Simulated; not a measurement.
# GeTe2Pb: a single-point run

Wanted: a converged single-point run for GeTe2Pb, and a check of what comes out. The structure is shown as the input types it. The cell is built on a prototype (ordering on rocksalt) and needn't be the phase found in nature.

Program: an electronic-structure code. Level of theory: density functional or hybrid calculation with the settings of its input, plane waves (as first typed). These are calculated values, not measurements.

2 further runs of the same task are left out: 2 that didn't finish.

## (1) The starting structure

Symmetry: R-3m, No. 166, trigonal system. Conventional cell: a = 4.405 Å, b = 4.405 Å, c = 21.877 Å, α = 90.00°, β = 90.00°, γ = 120.00°. Around Ge (site symmetry -3m) lie 6 Te at 3.02 Å. Pb (site symmetry -3m) is surrounded by 6 Te at 3.24 Å. Around Te (site symmetry 3m) lie 3 Ge at 3.02 Å and 3 Pb at 3.24 Å.

As a file:

```cif
data_structure
_symmetry_space_group_name_H-M 'P 1'
_symmetry_Int_Tables_number 1
_cell_length_a 7.7233
_cell_length_b 7.7233
_cell_length_c 7.7233
_cell_angle_alpha 33.140
_cell_angle_beta 33.140
_cell_angle_gamma 33.140
_cell_volume 122.56
loop_
_atom_site_label
_atom_site_type_symbol
_atom_site_fract_x
_atom_site_fract_y
_atom_site_fract_z
_atom_site_occupancy
Ge1 Ge 0.00000 0.00000 0.00000 1
Pb1 Pb 0.50000 0.50000 0.50000 1
Te1 Te 0.25862 0.25862 0.25862 1
Te2 Te 0.74138 0.74138 0.74138 1
```

## (2) Running it

Contents of input.yaml:

```yaml
crystal:
  lattice:
    - [2.2025868437, 1.2716641071, 7.2924771049]
    - [-2.2025868437, 1.2716641071, 7.2924771049]
    - [0.0, -2.5433282142, 7.2924771049]
  atoms:
    - { symbol: Ge, position: [1.0, 0.0, 0.0] }
    - { symbol: Pb, position: [0.5, 0.5, 0.5] }
    - { symbol: Te, position: [0.2586197203, 0.2586197203, 0.2586197203] }
    - { symbol: Te, position: [0.7413802797, 0.7413802797, 0.7413802797] }
kpoints:
  mp_grid: { grid: [6, 6, 6] }
hamiltonian:
  xc: r2scan
scf:
  occupations: { method: fixed }
  n_extra_bands: 5
  convergence: { dr2_threshold: 1.0e-20 }
  max_iter: 73
output:
  forces: true
  stress: true
  eigenvalues: true
```

Command:

```bash
$ dft run input.yaml --threads 4 --pin off --max-ram 3686MiB --backend cpu --events-out ev --progress --plain --runs-dir out
```

**Question.** How will this run end, and is anything wrong with its input?

The run converged and reported no error. Convergence says nothing about whether the input makes sense.

In the input, scf.convergence.dr2_threshold is 1.0e-20. The risk: threshold needlessly tight. Once met, so tight a threshold does no harm; it costs cycles.

Run again and compare: delete scf.convergence.dr2_threshold (the default then holds).

Time and hardware: of two timed runs behind this (inputs of 4 atoms), the shorter needed 4.6 s of wall time and the longer 6.3 s, on 4 threads (processor not recorded). Among them: r2SCAN single point, 4.6 s. The program was a development build.
